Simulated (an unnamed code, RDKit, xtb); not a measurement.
# C10H7Cl: ranking a sample of isomers

A sample of isomers of C10H7Cl is drawn. Aim: find which of them has the lowest free energy at 298.15 K, then its properties. The sample is small against all isomers, and the most stable one of this formula need not be in it.

Plan: many cheap relaxations first (GFN2-xTB), then density-functional screening, relaxation at PBE-D3(BJ)/def2-SVP, vibrations (at GFN2-xTB) and a final energy. The numbers are computed, not measured.

**1. Drawing up candidates**

Isomers were taken from a list of plausible structures; this is a sample, not all of them. That gives 2 candidates.

```
label            SMILES     spin
 c319  Clc1ccc2ccccc2c1  singlet
 c356  Clc1cccc2ccccc12  singlet
```

Candidates are built by distance geometry, with a force field where one applies, in up to four conformers (letters a to d).

**2. First filter: tight binding**

All 2 starts are relaxed the same way. One of them, c319a (taken from a list of plausible isomers, embedded by distance geometry and MMFF94), in full:

Contents of start.xyz:

```xyz
18
c319a
C     -2.518685     1.275924     1.336189
C     -2.978303     1.074140     0.083080
C     -2.387355     0.248367    -0.862526
C     -1.246820    -0.487352    -0.521177
C     -0.613301    -1.385401    -1.341308
C      0.515185    -2.141991    -0.952556
C      1.014047    -2.030745     0.305333
C      0.389270    -1.087355     1.180528
C     -0.749862    -0.396354     0.823159
C     -1.366029     0.501685     1.720656
Cl    -3.230445     2.307015     2.461982
H     -3.872244     1.654325    -0.257980
H     -2.739647     0.165123    -1.907660
H     -0.980205    -1.519083    -2.355499
H      1.037787    -2.795602    -1.668603
H      1.891627    -2.582858     0.639189
H      0.816236    -1.022760     2.233803
H     -0.974085     0.610111     2.715188
```

Started as:

```bash
xtb start.xyz --gfn 2 --opt
```

What it wrote:

```text
* xtb version 6.7.1
   ID    Z sym.   atoms
    1    6 C      1-10
    2   17 Cl     11
    3    1 H      12-18

           -------------------------------------------------
          |                Calculation Setup                |
           -------------------------------------------------

          program call               : xtb start.xyz --gfn 2 --opt
          coordinate file            : start.xyz
          omp threads                :                     4

           -------------------------------------------------
          |                 G F N 2 - x T B                 |
           -------------------------------------------------

      * Hamiltonian:
        H0-scaling (s, p, d)           1.850000    2.230000    2.230000
        zeta-weighting                 0.500000
      * Dispersion:
        s8                             2.700000
        a1                             0.520000
        a2                             5.000000
        s9                             5.000000
      * Repulsion:
        kExp                           1.500000    1.000000
        rExp                           1.000000
      * Coulomb:
        alpha                          2.000000
        third order                    shell-resolved
        anisotropic                    true
        a3                             3.000000
        a5                             4.000000
        cn-shift                       1.200000
        cn-exp                         4.000000
        max-rad                        5.000000

          ...................................................
          :                      SETUP                      :
          :.................................................:
          :  # basis functions                  57          :
          :  # atomic orbitals                  56          :
          :  # shells                           30          :
          :  # electrons                        54          :
          :  max. iterations                   250          :
          :  Hamiltonian                  GFN2-xTB          :
          :  restarted?                      false          :
          :  GBSA solvation                  false          :
          :  PC potential                    false          :
          :  electronic temp.          300.0000000     K    :
          :  accuracy                    1.0000000          :
          :  -> integral cutoff          0.2500000E+02      :
          :  -> integral neglect         0.1000000E-07      :
          :  -> SCF convergence          0.1000000E-05 Eh   :
          :  -> wf. convergence          0.1000000E-03 e    :
          :  Broyden damping             0.4000000          :
          :  net charge                          0          :
          :  unpaired electrons                  0          :
          ...................................................

[... 7 lines left out ...]
   *** convergence criteria satisfied after 13 iterations ***
[... 28 lines left out ...]
         :: total energy             -29.505734516706 Eh    ::
[... 39 lines left out ...]
          :   energy convergence         0.5000000E-05 Eh   :
          :   grad. convergence          0.1000000E-02 Eh/α :
[... 26 lines left out ...]
 * total energy  :   -29.5057345 Eh     change       -0.1789406E-08 Eh
[... 16 lines left out ...]
 * total energy  :   -29.5230347 Eh     change       -0.1730016E-01 Eh
[... 16 lines left out ...]
 * total energy  :   -29.5269890 Eh     change       -0.3954278E-02 Eh
[... 16 lines left out ...]
 * total energy  :   -29.5273405 Eh     change       -0.3515346E-03 Eh
[... 16 lines left out ...]
 * total energy  :   -29.5274207 Eh     change       -0.8017575E-04 Eh
[... 17 lines left out ...]
 * total energy  :   -29.5274292 Eh     change       -0.8506740E-05 Eh
[... 17 lines left out ...]
 * total energy  :   -29.5274311 Eh     change       -0.1894626E-05 Eh
[... 4 lines left out ...]
   *** GEOMETRY OPTIMIZATION CONVERGED AFTER 7 ITERATIONS ***
[... 2 lines left out ...]
 total energy gain   :        -0.0216966 Eh      -13.6148 kcal/mol
[... 15 lines left out ...]
 final structure:
[... 38 lines left out ...]
          |                Final Singlepoint                |
[... 18 lines left out ...]
          :  -> SCF convergence          0.1000000E-05 Eh   :
          :  -> wf. convergence          0.1000000E-03 e    :
[... 10 lines left out ...]
   *** convergence criteria satisfied after 3 iterations ***
[... 28 lines left out ...]
         :: total energy             -29.527431074309 Eh    ::
[... 72 lines left out ...]
Topologies differ in total number of bonds
Writing topology from bond orders to xtbtopo.mol

molecular dipole:
                 x           y           z       tot (Debye)
 q only:        0.497      -0.656      -0.621
   full:        0.395      -0.516      -0.481       2.056
molecular quadrupole (traceless):
                xx          xy          yy          xz          yz          zz
 q only:       -1.059       3.778      -0.253       7.577      -4.075       1.312
  q+dip:       -0.980      -1.079      -2.555       8.239      -1.390       3.534
   full:       -1.046       1.474      -1.055       6.649      -2.340       2.101

           -------------------------------------------------
          |                Geometry Summary                 |
           -------------------------------------------------

      molecular mass/u    :      162.6158818
   center of mass at/Å    :       -1.4641926       0.1382110       0.6568484
  moments of inertia/u·Å² :        0.1824976E+03   0.8664038E+03   0.1048901E+04
rotational constants/cm⁻¹ :        0.9237182E-01   0.1945702E-01   0.1607170E-01

 * 19 selected distances

     #   Z          #   Z                                           value/Å
     1   6 C        2   6 C                                       1.4047143
     2   6 C        3   6 C                                       1.3655182
     3   6 C        4   6 C                                       1.4110685
     4   6 C        5   6 C                                       1.4100171
     5   6 C        6   6 C                                       1.3669005
     6   6 C        7   6 C                                       1.4037047
     7   6 C        8   6 C                                       1.3668254
     4   6 C        9   6 C                                       1.4198414
     8   6 C        9   6 C                                       1.4106386
     1   6 C       10   6 C                                       1.3667512
     9   6 C       10   6 C                                       1.4104998
     1   6 C       11  17 Cl                                      1.7309377 (max)
     2   6 C       12   1 H                                       1.0787777 (min)
     3   6 C       13   1 H                                       1.0803725
     5   6 C       14   1 H                                       1.0805104
     6   6 C       15   1 H                                       1.0800673
     7   6 C       16   1 H                                       1.0799931
     8   6 C       17   1 H                                       1.0802172
    10   6 C       18   1 H                                       1.0792484

 * 3 distinct bonds (by element types)

   Z      Z             #   av. dist./Å        max./Å        min./Å
   1 H    6 C           7     1.0798838     1.0805104     1.0787777
   6 C    6 C          11     1.3942254     1.4198414     1.3655182
   6 C   17 Cl          1     1.7309377     1.7309377     1.7309377

optimized geometry written to: xtbopt.xyz

           -------------------------------------------------
          | TOTAL ENERGY              -29.527431074309 Eh   |
          | GRADIENT NORM               0.000416465176 Eh/α |
          | HOMO-LUMO GAP               3.141027741354 eV   |
           -------------------------------------------------

------------------------------------------------------------------------
------------------------------------------------------------------------
 total:
```

**3. The minima found**

2 of the 2 relaxations converged. 2 distinct structures remain:

```
label  start      SMILES after     spin  energy (kcal/mol)
c319a  drawn  Clc1ccc2ccccc2c1  singlet                0.0
c356a  drawn  Clc1cccc2ccccc12  singlet                0.3
```

**4. Single points on the low minima**

A choice of the minima (the low ones first, few conformers of a pattern, up to a cap) and the lowest that fell apart get a single point at r2SCAN-D4/def2-SVP on the tight-binding geometry, and one at HF/STO-3G for comparison. The lowest singlets are also tried as triplets at the same geometry (label ending in t). The first, c319a:

Contents of input.yaml:

```yaml
crystal:
  periodic: [false, false, false]
  atoms:
    - {symbol: C, position_ang: [-2.461482, 1.215702, 1.328228]}
    - {symbol: C, position_ang: [-2.974777, 1.088337, 0.026872]}
    - {symbol: C, position_ang: [-2.370446, 0.238701, -0.854913]}
    - {symbol: C, position_ang: [-1.237753, -0.514693, -0.480057]}
    - {symbol: C, position_ang: [-0.595659, -1.398652, -1.371393]}
    - {symbol: C, position_ang: [0.500224, -2.113976, -0.976716]}
    - {symbol: C, position_ang: [1.003547, -1.977938, 0.326566]}
    - {symbol: C, position_ang: [0.404173, -1.129099, 1.214504]}
    - {symbol: C, position_ang: [-0.728333, -0.377011, 0.838080]}
    - {symbol: C, position_ang: [-1.366313, 0.505893, 1.734166]}
    - {symbol: Cl, position_ang: [-3.246996, 2.300802, 2.424434]}
    - {symbol: H, position_ang: [-3.840960, 1.664979, -0.257682]}
    - {symbol: H, position_ang: [-2.756390, 0.132811, -1.858426]}
    - {symbol: H, position_ang: [-0.987300, -1.499222, -2.373393]}
    - {symbol: H, position_ang: [0.988131, -2.789000, -1.664346]}
    - {symbol: H, position_ang: [1.870087, -2.551397, 0.620912]}
    - {symbol: H, position_ang: [0.788689, -1.021948, 2.218265]}
    - {symbol: H, position_ang: [-0.981270, 0.612898, 2.736697]}
basis:
  gaussian:
    orbitals: def2-SVP
hamiltonian:
  xc: r2scan
  dispersion: d4
scf:
  lower_state_search: "off"
```

Started as:

```bash
dft run input.yaml --threads 4 --pin off --max-ram 8700MiB --events-out events.jsonl --progress --plain --runs-dir runs
```

What it wrote:

```text
Warning: RAYON_NUM_THREADS=4 ignored (pool sized by the plan → 4); use --threads N
Functional definition: r2SCAN
  name "r2SCAN"
  parameter k0 = 0.174
  parameter k1 = 0.065
  parameter a1 = 4.9479
  exchange = r2scan_x(k0 = k0, k1 = k1, a1 = a1)
  correlation = r2scan_c
these checks for a lower state are left out or cut short: stability, starts, cluster_reference, orbital_swaps, neighbouring_geometries, increment
2181 factors; their error is unknown
mean field evaluation 1: about -22974.8179 eV, gradient 6.9e1 eV
mean field evaluation 2: about -22964.3257 eV, gradient 9.5e1 eV
mean field evaluation 4: about -22988.2598 eV, gradient 1.3e1 eV
mean field evaluation 8: about -22988.7108 eV, gradient 4.2e-1 eV
mean field evaluation 16: about -22988.5705 eV, gradient 3.2e-3 eV
mean field -22988.57049996 eV, -844.8143836608 hartree, gradient 4.3e-6 eV, S^2 0.000000; 0 other end points of the search recorded, 0 dependent functions left out
reference -22988.57051127 eV, -844.8143840764 hartree; 42, 42 occupied and 151, 151 virtual orbitals, 2181 factors
Total energy: -22988.74698182 eV, -844.8208692495 hartree
Checks for a lower state left out: stability, starts, cluster_reference, orbital_swaps, neighbouring_geometries, increment
```

Wall time 2.6 s (4 threads of Intel Xeon Platinum 8488C (Sapphire Rapids), shared host); peak memory 0.31 GiB.

Relative energies in kcal/mol, each column from its lowest structure that stays in one piece:

```csv
label,SMILES,spin,GFN2-xTB,HF/STO-3G,r2SCAN-D4/def2-SVP
c356a,Clc1cccc2ccccc12,singlet,0.3,0.6,0.0
c319a,Clc1ccc2ccccc2c1,singlet,0.0,0.0,0.1
c356at,Clc1cccc2ccccc12,triplet,–,–,66.2
c319at,Clc1ccc2ccccc2c1,triplet,–,–,67.8
```

**5. Relaxing the best candidates**

3 candidates are relaxed at PBE-D3(BJ)/def2-SVP (chosen among the lowest in one piece, with other spins of them). The first, c356a:

Contents of input.yaml:

```yaml
crystal:
  periodic: [false, false, false]
  atoms:
    - symbol: C
      position_ang: [-1.690634, 1.222172, 0.613765]
    - symbol: C
      position_ang: [-2.784769, 1.304272, -0.203987]
    - symbol: C
      position_ang: [-3.089458, 0.245620, -1.071245]
    - symbol: C
      position_ang: [-2.300466, -0.868675, -1.106342]
    - symbol: C
      position_ang: [-1.167640, -0.975837, -0.272742]
    - symbol: C
      position_ang: [-0.338695, -2.117020, -0.292083]
    - symbol: C
      position_ang: [0.754770, -2.205520, 0.522557]
    - symbol: C
      position_ang: [1.070466, -1.154667, 1.396473]
    - symbol: C
      position_ang: [0.289762, -0.033480, 1.441334]
    - symbol: C
      position_ang: [-0.844471, 0.088121, 0.613400]
    - symbol: Cl
      position_ang: [-1.342534, 2.547500, 1.672498]
    - symbol: H
      position_ang: [-3.412131, 2.181580, -0.182029]
    - symbol: H
      position_ang: [-3.956105, 0.326509, -1.709452]
    - symbol: H
      position_ang: [-2.531627, -1.686058, -1.773356]
    - symbol: H
      position_ang: [-0.588233, -2.922975, -0.967231]
    - symbol: H
      position_ang: [1.382602, -3.084127, 0.500143]
    - symbol: H
      position_ang: [1.937175, -1.237526, 2.035308]
    - symbol: H
      position_ang: [0.532817, 0.775230, 2.113335]
basis:
  gaussian:
    orbitals: def2-SVP
hamiltonian:
  xc: {name: PBE}
  dispersion: d3bj
scf:
  lower_state_search: off
relax:
  f_tol: 0.006
```

Started as:

```bash
dft run input.yaml --threads 4 --pin off --max-ram 8700MiB --events-out events.jsonl --progress --plain --runs-dir runs
```

What it wrote:

```text
Warning: RAYON_NUM_THREADS=4 ignored (pool sized by the plan → 4); use --threads N
The last accepted step is kept in runs//last_step.txt (removed where the run ends without a failure and the disk answers)
Functional definition: PBE
  name "PBE"
  parameter kappa = 0.804
  parameter beta = 0.06672455060314922
  exchange = pbe_x(kappa = kappa, mu = beta*pi^2/3)
  correlation = pbe_c(beta = beta)
these checks for a lower state are left out or cut short: stability, starts, cluster_reference, orbital_swaps, neighbouring_geometries, increment
2181 factors; their error is unknown
mean field evaluation 1: about -22958.2596 eV, gradient 8.0e1 eV
mean field evaluation 2: about -22931.6873 eV, gradient 1.3e2 eV
mean field evaluation 4: about -22975.5551 eV, gradient 2.3e1 eV
mean field evaluation 8: about -22977.0991 eV, gradient 2.2e-1 eV
mean field evaluation 16: about -22976.9533 eV, gradient 2.8e-3 eV
mean field -22976.95324949 eV, -844.3874575804 hartree, gradient 5.2e-6 eV, S^2 0.000000; 0 other end points of the search recorded, 0 dependent functions left out
the calculation of the forces begins
reference -22976.95328583 eV, -844.3874589159 hartree; 42, 42 occupied and 151, 151 virtual orbitals, 2181 factors
relax step   1: F+E_penalty+E_count = -22977.60028159 eV  Δ(F+E_penalty+E_count) = +0.000e0 eV  max|allowed force component| = 6.160e-1 eV/Å  Δτ_max = 0.0000 Å  (23 SCF iters, accepted)
these checks for a lower state are left out or cut short: stability, starts, cluster_reference, orbital_swaps, neighbouring_geometries, increment
2181 factors; their error is unknown
mean field evaluation 32: about -22977.0963 eV, gradient 2.8e-3 eV
mean field -22977.09631880 eV, -844.3927152807 hartree, gradient 2.4e-6 eV, S^2 0.000000; 0 other end points of the search recorded, 0 dependent functions left out
the calculation of the forces begins
reference -22977.09635577 eV, -844.3927166391 hartree; 42, 42 occupied and 151, 151 virtual orbitals, 2181 factors
relax step   2: F+E_penalty+E_count = -22977.73868474 eV  Δ(F+E_penalty+E_count) = -1.384e-1 eV  max|allowed force component| = 1.694e-1 eV/Å  Δτ_max = 0.0391 Å  (23 SCF iters, accepted)
these checks for a lower state are left out or cut short: stability, starts, cluster_reference, orbital_swaps, neighbouring_geometries, increment
2181 factors; their error is unknown
mean field -22977.10960224 eV, -844.3932034382 hartree, gradient 2.4e-6 eV, S^2 0.000000; 0 other end points of the search recorded, 0 dependent functions left out
the calculation of the forces begins
reference -22977.10963944 eV, -844.3932048052 hartree; 42, 42 occupied and 151, 151 virtual orbitals, 2181 factors
relax step   3: F+E_penalty+E_count = -22977.75011311 eV  Δ(F+E_penalty+E_count) = -1.143e-2 eV  max|allowed force component| = 6.230e-2 eV/Å  Δτ_max = 0.0139 Å  (24 SCF iters, accepted)
these checks for a lower state are left out or cut short: stability, starts, cluster_reference, orbital_swaps, neighbouring_geometries, increment
2181 factors; their error is unknown
mean field -22977.10985193 eV, -844.3932126140 hartree, gradient 2.4e-6 eV, S^2 0.000000; 0 other end points of the search recorded, 0 dependent functions left out
the calculation of the forces begins
reference -22977.10988914 eV, -844.3932139815 hartree; 42, 42 occupied and 151, 151 virtual orbitals, 2181 factors
relax step   4: F+E_penalty+E_count = -22977.75030709 eV  Δ(F+E_penalty+E_count) = -1.940e-4 eV  max|allowed force component| = 5.214e-3 eV/Å  Δτ_max = 0.0031 Å  (24 SCF iters, accepted)
Total energy: -22977.75034430 eV, -844.4167502745 hartree
Atom 0 at    -1.698439     1.243496     0.620949 Å, force    -0.003001    -0.001514    -0.003272 eV/Å
Atom 1 at    -2.807864     1.326527    -0.209120 Å, force     0.000305     0.000493     0.000702 eV/Å
Atom 2 at    -3.114519     0.254796    -1.086643 Å, force     0.001997    -0.000896     0.000621 eV/Å
Atom 3 at    -2.315259    -0.876631    -1.123061 Å, force    -0.000170     0.000977     0.000355 eV/Å
Atom 4 at    -1.170947    -0.984664    -0.280112 Å, force    -0.000211    -0.000210    -0.000652 eV/Å
Atom 5 at    -0.331749    -2.137912    -0.297778 Å, force    -0.001109    -0.000971    -0.001343 eV/Å
Atom 6 at     0.778044    -2.229272     0.527608 Å, force    -0.000487    -0.002015    -0.000649 eV/Å
Atom 7 at     1.097890    -1.164505     1.411507 Å, force    -0.002564     0.004267    -0.000608 eV/Å
Atom 8 at     0.305871    -0.026980     1.457312 Å, force     0.001816    -0.003435    -0.000588 eV/Å
Atom 9 at    -0.840782     0.096292     0.621477 Å, force     0.002452    -0.000207     0.002522 eV/Å
Atom 10 at    -1.347906     2.582258     1.691304 Å, force    -0.005214     0.004348    -0.001512 eV/Å
Atom 11 at    -3.439760     2.225004    -0.177947 Å, force     0.001803    -0.000434     0.001049 eV/Å
Atom 12 at    -3.996825     0.333961    -1.739143 Å, force    -0.002171     0.000572    -0.001118 eV/Å
Atom 13 at    -2.551919    -1.708888    -1.803418 Å, force    -0.000613     0.002067     0.000853 eV/Å
Atom 14 at    -0.586156    -2.959351    -0.985619 Å, force     0.001681     0.000500     0.001545 eV/Å
Atom 15 at     1.413758    -3.127124     0.500053 Å, force     0.000704    -0.000156    -0.000081 eV/Å
Atom 16 at     1.980317    -1.242761     2.064244 Å, force     0.001237    -0.000744     0.001320 eV/Å
Atom 17 at     0.547073     0.800871     2.138734 Å, force     0.003544    -0.002641     0.000854 eV/Å
Dipole moment:    -0.019101    -0.228118    -0.150191 e Å
Checks for a lower state left out: stability, starts, cluster_reference, orbital_swaps, neighbouring_geometries, increment
```

Run time: 7.5 s. Hardware: 4 threads of Intel Xeon Platinum 8488C (Sapphire Rapids), shared host; peak memory 0.32 GiB.

Energy change by step (eV): 0.0000, -0.1384, -0.1498, -0.1500.

After the run. Some bond lengths: C1–C2 1.388 Å, C2–C3 1.419 Å, C3–C4 1.386 Å, C4–C5 1.425 Å, C5–C6 1.426 Å, C6–C7 1.386 Å, C7–C8 1.420 Å, C8–C9 1.387 Å, C1–C10 1.432 Å, C5–C10 1.446 Å, C9–C10 1.424 Å, C1–Cl11 1.750 Å, C2–H12 1.099 Å, C3–H13 1.100 Å, C4–H14 1.101 Å, C6–H15 1.101 Å. Some angles: C1–C2–C3 119.8°, C2–C1–C10 121.8°, C2–C1–Cl11 118.7°, C10–C1–Cl11 119.5°, C2–C3–C4 120.6°, C3–C4–C5 120.6°, C4–C5–C6 121.8°, C4–C5–C10 119.7°, C6–C5–C10 118.5°, C5–C6–C7 121.1°.

(Continued in part 2 of 2.)
